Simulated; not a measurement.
# CH8GeSn: reading failed and doubtful runs

3 inputs were typed for CH8GeSn. Each is run as it stands; the log then has to tell whether the result can be used.

Program: an electronic-structure code, Gaussian basis. Level of theory: the settings change from run to run. These are calculated values, not measurements.

### Step 1. The geometry

The structure was relaxed beforehand with PBE0-D4 in a triple-zeta def2 set. Sn takes a core potential in def2 sets; no spin-orbit term is included.

SMILES `[CH3][SnH2][GeH3]`, 11 atoms, charge 0, spin multiplicity 1.

Atoms are counted from 1 here; the program's logs count them from 0.

Bond lengths: C1–Sn2 2.144 Å, C1–H4 1.090 Å, C1–H5 1.090 Å, C1–H6 1.090 Å, Sn2–Ge3 2.598 Å, Sn2–H7 1.712 Å, Sn2–H8 1.712 Å, Ge3–H9 1.539 Å, Ge3–H10 1.538 Å, Ge3–H11 1.539 Å. Angles: Sn2–C1–H4 109.8°, Sn2–C1–H5 109.9°, Sn2–C1–H6 109.9°, H4–C1–H5 109.1°, H4–C1–H6 109.1°, H5–C1–H6 109.1°, C1–Sn2–Ge3 110.5°, C1–Sn2–H7 109.3°, C1–Sn2–H8 109.3°, Ge3–Sn2–H7 109.8°, Ge3–Sn2–H8 109.8°, H7–Sn2–H8 107.9°, Sn2–Ge3–H9 110.6°, Sn2–Ge3–H10 111.5°, Sn2–Ge3–H11 110.5°, H9–Ge3–H10 108.1°, H9–Ge3–H11 107.9°, H10–Ge3–H11 108.1°.

### Step 2. Try 1

File in.yaml:

```yaml
crystal:
  periodic: [false, false, false]
  atoms:
    - {symbol: C, position_ang: [-1.356841, 1.340662, -0.388198]}
    - {symbol: Sn, position_ang: [-0.284713, -0.473703, -0.783752]}
    - {symbol: Ge, position_ang: [1.530798, -0.873299, 1.031793]}
    - {symbol: H, position_ang: [-2.112550, 1.498943, -1.157694]}
    - {symbol: H, position_ang: [-1.845907, 1.277862, 0.583771]}
    - {symbol: H, position_ang: [-0.668131, 2.185363, -0.386233]}
    - {symbol: H, position_ang: [-1.382637, -1.787532, -0.806883]}
    - {symbol: H, position_ang: [0.450046, -0.373123, -2.327186]}
    - {symbol: H, position_ang: [0.887774, -0.972479, 2.426768]}
    - {symbol: H, position_ang: [2.311977, -2.172461, 0.771635]}
    - {symbol: H, position_ang: [2.535384, 0.292668, 1.056577]}
basis:
  gaussian: {orbitals: ANO-RCC-VTZP}
hamiltonian: {xc: {name: rPW86-PBE}, dispersion: rvv10}
accuracy: high
kpoints: {mp_grid: {grid: [2, 2, 2]}}
```

Started as:

```sh
$ dft run in.yaml --threads 4 --pin off --events-out ev --progress --plain --max-ram 10444MiB
```

Log:

```text
Error: invalid value for `basis.gaussian`: such a run doesn't read kpoints; remove what it names
```

It took 0.05 s on 4 threads of AMD EPYC 9R45, shared host.

Diagnosis: Refused before any calculation. The input holds a key that doesn't belong there. 

### Step 3. Try 2

File in.yaml:

```yaml
crystal:
  periodic: [true, true, true]
  atoms:
    - {symbol: C, position_ang: [-1.307227, 1.358679, -0.407723]}
    - {symbol: Sn, position_ang: [-0.283830, -0.424025, -0.761093]}
    - {symbol: Ge, position_ang: [1.511916, -0.870224, 1.041852]}
    - {symbol: H, position_ang: [-2.079252, 1.504363, -1.166001]}
    - {symbol: H, position_ang: [-1.849830, 1.288701, 0.634987]}
    - {symbol: H, position_ang: [-0.623438, 2.180021, -0.395579]}
    - {symbol: H, position_ang: [-1.368696, -1.758632, -0.770749]}
    - {symbol: H, position_ang: [0.522839, -0.407078, -2.272979]}
    - {symbol: H, position_ang: [0.872105, -0.977328, 2.427937]}
    - {symbol: H, position_ang: [2.314834, -2.173827, 0.783251]}
    - {symbol: H, position_ang: [2.516262, 0.291887, 1.056371]}
basis:
  gaussian: {orbitals: def2-TZVPP, final_grid: {core_spheres: 5, valence_spheres: 4, degree: 11}}
total_charge: 1
magnetization: {spin_polarized: true, initial_magnetization: 1}
hamiltonian: {xc: {name: revPBE}}
```

The command is unchanged.

Log:

```text
Error: YAML parse error: error: line 2 column 3: crystal: missing field `lattice` (a structure is typed as `lattice` and `atoms`, a molecule's as `atoms` in Å alone, or read from a run's directory, `checkpoint`)
 --> <input>:2:3
  |
1 | crystal:
2 |   periodic: [true, true, true]
  |   ^ crystal: missing field `lattice` (a structure is typed as `lattice` and `atoms`, a molecule's as `atoms` in Å alone, or read from a run's directory, `checkpoint`)
3 |   atoms:
4 |     - {symbol: C, position_ang: [-1.307227, 1.358679, -0.407723]}
  |
```

Run time: 0.05 s. Hardware: 4 threads of AMD EPYC 9R45, shared host.

What is wrong: Refused before any calculation. The molecule is marked periodic without a cell. It also asks for charge 1 and multiplicity 2, another species or state than the molecule above. Its coordinates are also moved off the relaxed structure (shortest distance 1.07 Å, against 1.09 Å), and have to be restored too. Cure: set periodic to false, or give a lattice, and set charge and spin to those of the species named.

### Step 4. Try 3

File in.yaml:

```yaml
crystal:
  periodic: [true, true, true]
  atoms:
    - {symbol: C, position_ang: [-1.366493, 1.197427, -0.335517]}
    - {symbol: Sn, position_ang: [-0.362366, -0.732156, -0.794536]}
    - {symbol: Ge, position_ang: [1.377645, -0.887912, 0.968750]}
    - {symbol: H, position_ang: [-1.939238, 1.359849, -1.345912]}
    - {symbol: H, position_ang: [-1.794951, 1.419076, 0.672710]}
    - {symbol: H, position_ang: [-0.525488, 2.112961, -0.214561]}
    - {symbol: H, position_ang: [-1.444127, -1.672464, -1.065461]}
    - {symbol: H, position_ang: [0.210352, -0.370548, -2.222473]}
    - {symbol: H, position_ang: [0.787652, -0.774853, 2.399330]}
    - {symbol: H, position_ang: [2.288698, -2.102045, 0.729675]}
    - {symbol: H, position_ang: [2.608027, -0.050809, 1.194864]}
basis:
  gaussian: {orbitals: ANO-RCC-VTZP}
hamiltonian: {xc: {name: HF}}
correlation: {method: mp2}
output: {forces: true}
```

Launched as before.

Log:

```text
Error: YAML parse error: error: line 2 column 3: crystal: missing field `lattice` (a structure is typed as `lattice` and `atoms`, a molecule's as `atoms` in Å alone, or read from a run's directory, `checkpoint`)
 --> <input>:2:3
  |
1 | crystal:
2 |   periodic: [true, true, true]
  |   ^ crystal: missing field `lattice` (a structure is typed as `lattice` and `atoms`, a molecule's as `atoms` in Å alone, or read from a run's directory, `checkpoint`)
3 |   atoms:
4 |     - {symbol: C, position_ang: [-1.366493, 1.197427, -0.335517]}
  |
```

Wall time 0.05 s (4 threads of AMD EPYC 9R45, shared host).

**Diagnosis.** Refused before any calculation. The molecule is marked periodic without a cell. Its coordinates are also moved off the relaxed structure (shortest distance 1.12 Å, against 1.09 Å), and have to be restored too. Fix: set periodic to false, or give a lattice.

### Step 5. How the tries ended

```csv
try,level,ended,cause,time
1,rPW86-PBE/ANO-RCC-VTZP,refused,the input holds a key that doesn't belong there,0.05 s
2,revPBE/def2-TZVPP,refused,the molecule is marked periodic without a cell,0.05 s
3,MP2/ANO-RCC-VTZP,refused,the molecule is marked periodic without a cell,0.05 s
```

**Reading.** 3 refused. A refusal costs next to no computing time.
